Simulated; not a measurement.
# B2PLYP/6-31G(d) (spherical functions) run of CH3F3Si (methyltrifluorosilane)

What is the electronic atomisation energy of CH3F3Si (methyltrifluorosilane) at B2PLYP/6-31G* (spherical functions)? 

The results are computed with an electronic-structure code.

76 further runs of the same task are left out: 76 set aside as unsound or not needed.

## Step 1: The structure to begin with

The species is CH3F3Si (8 atoms), meant as a singlet with charge 0. SMILES: `C[Si](F)(F)F`. The coordinates come from a PBE0-D4/def2-TZVP relaxation.

Bond lengths: C1–Si2 1.828 Å, Si2–F3 1.579 Å, Si2–F4 1.579 Å, Si2–F5 1.579 Å, C1–H6 1.092 Å, C1–H7 1.092 Å, C1–H8 1.092 Å. Some angles: C1–Si2–F3 111.8°, C1–Si2–F4 111.8°, C1–Si2–F5 111.8°, F3–Si2–F4 107.1°, F3–Si2–F5 107.1°, F4–Si2–F5 107.1°, Si2–C1–H6 110.5°, Si2–C1–H7 110.5°, Si2–C1–H8 110.5°, H6–C1–H7 108.4°.

## Step 2: A single-point energy at B2PLYP/6-31G(d) (spherical functions)

The input, run.yaml:

```yaml
crystal:
  periodic: [false, false, false]
  atoms:
    - {symbol: C, position_ang: [-0.805300, -0.182700, 0.524000]}
    - {symbol: Si, position_ang: [0.702800, 0.141500, -0.456400]}
    - {symbol: F, position_ang: [1.973400, -0.547200, 0.179200]}
    - {symbol: F, position_ang: [0.569400, -0.403000, -1.932400]}
    - {symbol: F, position_ang: [1.014000, 1.686000, -0.557800]}
    - {symbol: H, position_ang: [-1.002200, -1.255200, 0.579500]}
    - {symbol: H, position_ang: [-0.690300, 0.199900, 1.540100]}
    - {symbol: H, position_ang: [-1.669800, 0.303700, 0.067900]}
basis:
  gaussian: {orbitals: 6-31G_st_-spherical.json}
hamiltonian: {xc: {name: B2PLYP}}
correlation: {frozen_orbitals: {C: 1, F: 1, H: 0, Si: 5}}
accuracy: high
output: {orbitals: {seedname: orbitals}}
```

The basis set 6-31G* is read from a file made from the Basis Set Exchange's data (not shown).

The run is started by

```bash
dft run run.yaml --threads 1 --pin off --max-ram 3480MiB --events-out events.jsonl --progress --plain --runs-dir runs
```

The log of the run:

```text
Warning: RAYON_NUM_THREADS=1 ignored (pool sized by the plan → 1); use --threads N
Functional definition: B2PLYP
  name "B2PLYP"
  parameter a = 0.53
  parameter c = 0.27
  exchange = (1 - a)*b88_x + a*exact_x
  correlation = (1 - c)*lyp_c + c*(mp2_os + mp2_ss)
1788 factors; integrals over basis functions are off by at most 3.9e-9 eV
mean field evaluation 1: about -17097.3896 eV, gradient 4.9e1 eV
mean field evaluation 2: about -17097.7219 eV, gradient 4.9e1 eV
mean field evaluation 4: about -17101.7722 eV, gradient 3.2e0 eV
mean field evaluation 8: about -17101.8164 eV, gradient 7.3e-2 eV
mean field evaluation 16: about -17101.8165 eV, gradient 2.8e-6 eV
mean field -17101.81645832 eV, -628.4801628158 hartree, gradient 5.2e-8 eV, S^2 0.000000; 0 other end points of the search recorded, 0 dependent functions left out
9 core orbitals not correlated: weight in the atoms' cores, before any rotation towards them, 1.000 or more for the frozen orbitals, at most 0.000 for the correlated occupied ones
reference -17101.81648151 eV, -628.4801636680 hartree; 16, 16 occupied and 55, 55 virtual orbitals, 1788 factors
second order -23.69292782 eV of doubles, -0.00000000 eV of singles
Total energy: -17108.21357202 eV, -628.7152524082 hartree
```

Run time: 11 s. Hardware: 1 thread of Arm Neoverse V1, shared host; peak memory 0.26 GiB.

## Step 3: The C atom

The input, input.yaml:

```yaml
crystal:
  periodic: [false, false, false]
  atoms:
    - {symbol: C, position_ang: [0.000000, 0.000000, 0.000000]}
basis:
  gaussian:
    orbitals: 6-31G_st_-spherical.json
magnetization:
  spin_polarized: true
  initial_magnetization: 2
hamiltonian:
  xc: {name: B2PLYP}
correlation:
  frozen_orbitals: {C: 1}
accuracy: high
```

The basis set 6-31G* is read from a file made from the Basis Set Exchange's data (not shown).

Run the same way, it converges to -37.80871 Eh (log not shown).

## Step 4: The F atom at the same level

The input, input.yaml:

```yaml
crystal:
  periodic: [false, false, false]
  atoms:
    - {symbol: F, position_ang: [0.000000, 0.000000, 0.000000]}
basis:
  gaussian:
    orbitals: 6-31G_st_-spherical.json
magnetization:
  spin_polarized: true
  initial_magnetization: 1
hamiltonian:
  xc: {name: B2PLYP}
correlation:
  frozen_orbitals: {F: 1}
accuracy: high
```

The basis set 6-31G* is read from a file made from the Basis Set Exchange's data (not shown).

Run the same way, it converges to -99.64373 Eh (log not shown).

## Step 5: The H atom, same level

The input, molecule.yaml:

```yaml
crystal:
  periodic: [false, false, false]
  atoms:
    - {symbol: H, position_ang: [0.000000, 0.000000, 0.000000]}
basis:
  gaussian: {orbitals: "6-31G*"}
magnetization: {spin_polarized: true, initial_magnetization: 1}
hamiltonian: {xc: {name: B2PLYP}}
correlation: {frozen_orbitals: {H: 0}}
accuracy: high
```

Run the same way, it converges to -0.49692 Eh (log not shown).

## Step 6: The Si atom

The input, job.yaml:

```yaml
crystal:
  periodic: [false, false, false]
  atoms:
    - {symbol: Si, position_ang: [0.000000, 0.000000, 0.000000]}
basis:
  gaussian:
    orbitals: 6-31G_st_-spherical.json
magnetization:
  spin_polarized: true
  initial_magnetization: 2
hamiltonian:
  xc: {name: B2PLYP}
correlation:
  frozen_orbitals: {Si: 5}
accuracy: high
```

The basis set 6-31G* is read from a file made from the Basis Set Exchange's data (not shown).

The run is started by

```bash
dft run job.yaml --threads 1 --pin off --max-ram 3480MiB --events-out events.jsonl --progress --plain --runs-dir runs
```

The log of the run (excerpt; [...] marks lines left out):

```text
Warning: RAYON_NUM_THREADS=1 ignored (pool sized by the plan → 1); use --threads N
[... 2 set-up lines as earlier in the session ...]
[...]
141 factors; integrals over basis functions are off by at most 2.6e-9 eV
[...]
mean field -7869.90108606 eV, -289.2135305023 hartree, gradient 1.3e-8 eV, S^2 2.003190; 0 other end points of the search recorded, 0 dependent functions left out
5 core orbitals not correlated: weight in the atoms' cores, before any rotation towards them, 1.000 or more for the frozen orbitals, at most 0.000 for the correlated occupied ones
reference -7869.90109953 eV, -289.2135309970 hartree; 3, 1 occupied and 10, 12 virtual orbitals, 141 factors
second order -1.38459771 eV of doubles, -0.00000000 eV of singles
Total energy: -7870.27494091 eV, -289.2272694144 hartree
```

Wall time 0.68 s (1 thread of Arm Neoverse V1, shared host).

## Step 7: Outcome

Level: B2PLYP/6-31G* (spherical functions), 9 core orbitals frozen.

| quantity | value |
| --- | --- |
| molecule: total energy | -628.71525 Eh |
| molecule: HOMO energy (SCF part's orbitals) | -11.68 eV |
| molecule: LUMO energy (SCF part's orbitals) | 2.86 eV |
| molecule: HOMO–LUMO gap (SCF part's orbitals) | 14.54 eV |
| C atom: total energy | -37.80871 Eh |
| C atom: ⟨S²⟩ | 2.003 |
| F atom: total energy | -99.64373 Eh |
| F atom: ⟨S²⟩ | 0.752 |
| H atom: total energy | -0.49692 Eh |
| H atom: ⟨S²⟩ | 0.750 |
| Si atom: total energy | -289.22727 Eh |
| Si atom: ⟨S²⟩ | 2.003 |
| electronic atomisation energy | 34.214 eV |

In words: Taking the molecule apart into free atoms costs 34.21 eV (789 kcal/mol), before zero-point energy and without spin-orbit coupling.
